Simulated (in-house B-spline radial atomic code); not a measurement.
**Cn⁶⁺: ionisation energy by several methods**

The task here is to estimate one member of a computed series from the others.

The numbers are computed with in-house B-spline radial atomic code version 1 (Dirac-Coulomb, several functionals; spherical all-electron atom at the radial basis limit), except any that are marked as measured or tabulated.

### The atom as given

| Item | Value |
| --- | --- |
| element | copernicium (Z = 112) |
| charge | +6 |
| electrons | 106 |
| configuration | [Rn] 5f14 6d5 7s1 |
| nucleus | Fermi, rms radius 6.072 fm |

The outer shells:

[Rn] 5f14 6d5 7s1
```
[Rn] core
5f [↑↓][↑↓][↑↓][↑↓][↑↓][↑↓][↑↓]
6d [↑ ][↑ ][↑ ][↑ ][↑ ]
7s [↑ ]
```

The boxes only draw the filling; these runs are spin-restricted and spherical.

The configuration is taken from the isoelectronic series, and need not be the lowest at this charge.

Set-up of the first run:

Input settings:

```ini
Z = 112
electrons = 106.0
configuration = [Rn] 5f14 6d5 7s1
hamiltonian = dirac
method = optx,lyp
spin_polarised = False
nucleus = fermi
rms_radius = 6.071585889341805
mass_number = 285
atomic_mass = 285.177227
speed_of_light = 137.035999084
```

Among the steps run: OLYP; AM05; LDA (PW92); exchange-only LDA; PBEsol; PBE.

One of the session's tables, all rows but one given; the rest of the session is left out.

| method | ΔSCF (eV) |
| --- | --- |
| LDA (PW92) | 80.072 |
| exchange-only LDA | 78.589 |
| OLYP | ? |
| AM05 | 79.610 |
| PBEsol | 79.627 |
| PBE | 79.589 |

**Question.** Estimate the row for OLYP.

The run gave: ΔSCF (eV): 79.427. In the column «ΔSCF (eV)» it lies between exchange-only LDA (78.589) and PBE (79.589).

Relativistic terms that a run leaves out are large in so heavy an atom. For the semilocal functionals minus the highest level recovers only 93 % of their own ΔSCF value, a mark of self-interaction.

Members of this set that are not shown: 8 used exact exchange with fractional occupations of an open shell, which is unsound here.

Cost: 6 timed runs behind this needed 1.7 to 1.8 s of wall time each (median 1.8 s), on one thread (processor not recorded).
